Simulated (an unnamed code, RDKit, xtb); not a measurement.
# Isomers of C4H4F2OS, a sample narrowed down, part 2 of 2

A sample of isomers of C4H4F2OS is drawn. Aim: find which of them has the lowest free energy at 298.15 K, then its properties. The sample is small against all isomers, and the most stable one of this formula need not be in it.

xtb, the unnamed code and PySCF; isolated molecules.

## 9. Energies at the top level

Each finalist gets a single point at CCSD(T)/def2-SVP + MP2/def2-TZVPP - MP2/def2-SVP.

c996a, CCSD(T)/def2-SVP:

The input, input.yaml:

```yaml
basis:
  gaussian:
    orbitals: def2-SVP
crystal:
  periodic: [false, false, false]
  atoms:
    - symbol: C
      position_ang: [-1.098468, 1.822950, 1.430029]
    - symbol: C
      position_ang: [-0.012341, 2.876969, 1.393591]
    - symbol: C
      position_ang: [0.844497, 0.367848, 1.047342]
    - symbol: C
      position_ang: [-0.492094, 0.437226, 1.743388]
    - symbol: F
      position_ang: [-0.333740, 0.372077, 3.088833]
    - symbol: F
      position_ang: [-1.320697, -0.545700, 1.372735]
    - symbol: O
      position_ang: [-2.261891, 2.005085, 1.227828]
    - symbol: S
      position_ang: [1.592863, 2.024144, 1.236551]
    - symbol: H
      position_ang: [-0.042008, 3.453992, 2.331986]
    - symbol: H
      position_ang: [-0.206450, 3.568633, 0.560554]
    - symbol: H
      position_ang: [0.691196, 0.106691, -0.010822]
    - symbol: H
      position_ang: [1.492845, -0.381897, 1.520633]
correlation:
  method: ccsd_t
  frozen_orbitals: {S: 5, O: 1, F: 1, C: 1, H: 0}
```

Launch:

```sh
$ dft run input.yaml --threads 4 --pin off --max-ram 7830MiB --events-out events.jsonl --progress --plain --runs-dir runs
```

What it wrote (excerpt; [...] marks lines left out):

```text
Warning: RAYON_NUM_THREADS=4 ignored (pool sized by the plan → 4); use --threads N
Functional definition: HF
  name "HF"
[...]
1338 factors; integrals over basis functions are off by at most 1.2e-3 eV
[...]
mean field -22438.31138737 eV, -824.5927342521 hartree, gradient 2.4e-6 eV, S^2 0.000000; 0 other end points of the search recorded, 0 dependent functions left out
12 core orbitals not correlated: weight in the atoms' cores, before any rotation towards them, 1.000 or more for the frozen orbitals, at most 0.000 for the correlated occupied ones
reference -22438.31138737 eV, -824.5927342521 hartree; 23, 23 occupied and 101, 101 virtual orbitals, 1338 factors
second order -32.65838393 eV of doubles, -0.00000000 eV of singles
cycle   1  -32.91436479 eV  change   -2.6e-1 eV  update   1.4e-1
[...]
cycle  10  -33.93043778 eV  change   -1.7e-5 eV  update   3.6e-5
perturbative correction -1.02646032 eV, -0.0377217211 hartree
Total energy: -22473.26828547 eV, -825.8773765627 hartree
```

Run time: 36 s. Hardware: 4 threads of Arm Neoverse V1, shared host; peak memory 1.1 GiB.

## 10. c996a at MP2/def2-TZVPP

The input, input.yaml:

```yaml
crystal:
  periodic: [false, false, false]
  atoms:
    - {symbol: C, position_ang: [-1.098468, 1.822950, 1.430029]}
    - {symbol: C, position_ang: [-0.012341, 2.876969, 1.393591]}
    - {symbol: C, position_ang: [0.844497, 0.367848, 1.047342]}
    - {symbol: C, position_ang: [-0.492094, 0.437226, 1.743388]}
    - {symbol: F, position_ang: [-0.333740, 0.372077, 3.088833]}
    - {symbol: F, position_ang: [-1.320697, -0.545700, 1.372735]}
    - {symbol: O, position_ang: [-2.261891, 2.005085, 1.227828]}
    - {symbol: S, position_ang: [1.592863, 2.024144, 1.236551]}
    - {symbol: H, position_ang: [-0.042008, 3.453992, 2.331986]}
    - {symbol: H, position_ang: [-0.206450, 3.568633, 0.560554]}
    - {symbol: H, position_ang: [0.691196, 0.106691, -0.010822]}
    - {symbol: H, position_ang: [1.492845, -0.381897, 1.520633]}
basis:
  gaussian: {orbitals: def2-TZVPP}
correlation: {method: mp2, frozen_orbitals: {S: 5, O: 1, F: 1, C: 1, H: 0}}
```

Launch:

```sh
$ dft run input.yaml --threads 4 --pin off --max-ram 7830MiB --events-out events.jsonl --progress --plain --runs-dir runs
```

What it wrote:

```text
Warning: RAYON_NUM_THREADS=4 ignored (pool sized by the plan → 4); use --threads N
[... 2 set-up lines as earlier in the session ...]
  exchange = exact_x
  correlation = 0
1969 factors; integrals over basis functions are off by at most 8.9e-4 eV
mean field evaluation 1: about -22450.5044 eV, gradient 4.9e1 eV
mean field evaluation 2: about -22450.9225 eV, gradient 4.9e1 eV
mean field evaluation 4: about -22456.0205 eV, gradient 6.4e0 eV
mean field evaluation 8: about -22456.1676 eV, gradient 6.1e-1 eV
mean field evaluation 16: about -22456.1703 eV, gradient 5.4e-6 eV
mean field -22456.17030214 eV, -825.2490372647 hartree, gradient 5.4e-6 eV, S^2 0.000000; 0 other end points of the search recorded, 0 dependent functions left out
12 core orbitals not correlated: weight in the atoms' cores, before any rotation towards them, 1.000 or more for the frozen orbitals, at most 0.000 for the correlated occupied ones
reference -22456.17030214 eV, -825.2490372647 hartree; 23, 23 occupied and 280, 280 virtual orbitals, 1969 factors
second order -41.70373544 eV of doubles, -0.00000000 eV of singles
Total energy: -22497.87403758 eV, -826.7816212742 hartree
```

Run time: 9.9 s. Hardware: 4 threads of Arm Neoverse V1, shared host; peak memory 1.1 GiB.

## 11. c206d at CCSD(T)/def2-SVP

The input, input.yaml:

```yaml
crystal:
  periodic: [false, false, false]
  atoms:
    - {symbol: C, position_ang: [-1.474697, -0.722870, 0.345086]}
    - {symbol: C, position_ang: [-1.111151, -0.931820, 1.620041]}
    - {symbol: C, position_ang: [-2.147565, -1.279855, 2.621969]}
    - {symbol: C, position_ang: [1.532797, -0.415519, 0.955878]}
    - {symbol: F, position_ang: [1.192805, 0.765931, 0.411074]}
    - {symbol: F, position_ang: [1.495405, -1.330374, -0.029218]}
    - {symbol: O, position_ang: [-1.916386, -1.485574, 3.783919]}
    - {symbol: S, position_ang: [0.489441, -0.860553, 2.359964]}
    - {symbol: H, position_ang: [-2.533698, -0.815958, 0.086202]}
    - {symbol: H, position_ang: [-0.778141, -0.465260, -0.451334]}
    - {symbol: H, position_ang: [-3.182235, -1.336709, 2.199481]}
    - {symbol: H, position_ang: [2.561638, -0.350142, 1.350894]}
basis:
  gaussian:
    orbitals: def2-SVP
correlation:
  method: ccsd_t
  frozen_orbitals: {S: 5, O: 1, F: 1, C: 1, H: 0}
```

Launch:

```sh
$ dft run input.yaml --threads 4 --pin off --max-ram 7830MiB --events-out events.jsonl --progress --plain --runs-dir runs
```

What it wrote (excerpt; [...] marks lines left out):

```text
Warning: RAYON_NUM_THREADS=4 ignored (pool sized by the plan → 4); use --threads N
[... 2 set-up lines as earlier in the session ...]
[...]
1336 factors; integrals over basis functions are off by at most 1.4e-3 eV
[...]
mean field -22437.41761616 eV, -824.5598887658 hartree, gradient 1.8e-6 eV, S^2 0.000000; 0 other end points of the search recorded, 0 dependent functions left out; unrestricted orbitals would lower it
12 core orbitals not correlated: weight in the atoms' cores, before any rotation towards them, 1.000 or more for the frozen orbitals, at most 0.000 for the correlated occupied ones
reference -22437.41761616 eV, -824.5598887658 hartree; 23, 23 occupied and 101, 101 virtual orbitals, 1336 factors
second order -32.61346588 eV of doubles, -0.00000000 eV of singles
cycle   1  -32.81953790 eV  change   -2.1e-1 eV  update   1.4e-1
[...]
cycle  10  -33.90000243 eV  change   -2.9e-5 eV  update   2.2e-5
perturbative correction -1.07312115 eV, -0.0394364750 hartree
Total energy: -22472.39073974 eV, -825.8451273518 hartree
```

It took 35 s on 4 threads of Arm Neoverse V1, shared host; peak memory 1.1 GiB.

For c206d, c042c the log finds that unrestricted Hartree-Fock orbitals lie lower, a sign to watch the closed-shell reference there.

## 12. Free energies and the winner

Energies in kcal/mol from c996a; G adds the thermal terms to the CCSD(T)/def2-SVP + MP2/def2-TZVPP - MP2/def2-SVP energy. The columns left of the relaxed level are at the tight-binding geometries.

| label | SMILES | spin | GFN2-xTB | HF/STO-3G | r2SCAN-D4/def2-SVP | PBE0-D3(BJ)/def2-SVP | HF/def2-SVP | MP2/def2-SVP | CCSD(T)/def2-SVP + MP2/def2-TZVPP - MP2/def2-SVP | G | share at equilibrium | T1 |
| --- | --- | --- | --- | --- | --- | --- | --- | --- | --- | --- | --- | --- |
| c996a | O=C1CSCC1(F)F | singlet | 0.0 | 0.0 | 0.0 | 0.0 | 0.0 | 0.0 | 0.0 | 0.0 | 100.0 % | 0.013 |
| c206d | C=C(C=O)SC(F)F | singlet | 29.9 | 46.5 | 21.0 | 23.9 | 20.6 | 21.6 | 19.4 | 17.0 | < 0.1 % | 0.014 |
| c042c | O=C/C(F)=C\SCF | singlet | 23.0 | 56.5 | 29.4 | 29.0 | 29.6 | 30.0 | 26.3 | 24.6 | < 0.1 % | 0.015 |

Lowest found: c996a, `O=C1CSCC1(F)F`, a singlet. Bond lengths: C1–C2 1.514 Å, C1–C4 1.545 Å, C3–C4 1.509 Å, C4–F5 1.356 Å, C4–F6 1.338 Å, C1–O7 1.195 Å, C2–S8 1.824 Å, C3–S8 1.827 Å, C2–H9 1.102 Å, C2–H10 1.100 Å, C3–H11 1.101 Å, C3–H12 1.098 Å. Some angles: C1–C2–S8 107.9°, C2–C1–C4 110.4°, C2–C1–O7 126.0°, C4–C1–O7 123.6°, C1–C4–C3 107.2°, C1–C4–F5 106.9°, C1–C4–F6 111.1°, C3–C4–F5 110.6°, C3–C4–F6 112.8°, F5–C4–F6 108.2°.

```xyz
12

C    -1.0985    1.8230    1.4300
C    -0.0123    2.8770    1.3936
C     0.8445    0.3678    1.0473
C    -0.4921    0.4372    1.7434
F    -0.3337    0.3721    3.0888
F    -1.3207   -0.5457    1.3727
O    -2.2619    2.0051    1.2278
S     1.5929    2.0241    1.2366
H    -0.0420    3.4540    2.3320
H    -0.2064    3.5686    0.5606
H     0.6912    0.1067   -0.0108
H     1.4928   -0.3819    1.5206
```

## 13. Outcome

The summary covers parts 1 to 2.

```
                                 quantity                                                                    value
                   lowest structure found                                                   O=C1CSCC1(F)F, singlet
                            next finalist                       C=C(C=O)SC(F)F, singlet, 17.0 kcal/mol higher in G
share at equilibrium, among the finalists                                                                  100.0 %
                                   funnel  13 starts, 13 minima at GFN2-xTB, 8 screening runs, 3 relaxed, 3 ranked
```

**Reading.** The lowest structure found is `O=C1CSCC1(F)F`. The margin of 17.0 kcal/mol over the next finalist is beyond the usual error of the last level; it says nothing of structures that weren't ranked. GFN2-xTB, HF/STO-3G, r2SCAN-D4/def2-SVP, PBE0-D3(BJ)/def2-SVP, HF/def2-SVP and MP2/def2-SVP already put its bonding pattern lowest among the structures in one piece. 2 minima inside the window were never screened. Lowest found is not proven lowest: the search is finite, and each finalist counts with one conformer. Only 5 drawn patterns were tried, so whole families of isomers are missing, and the result ranks this sample alone. The lowest isomer need not be the one that is made and kept in a bottle, which depends on barriers.
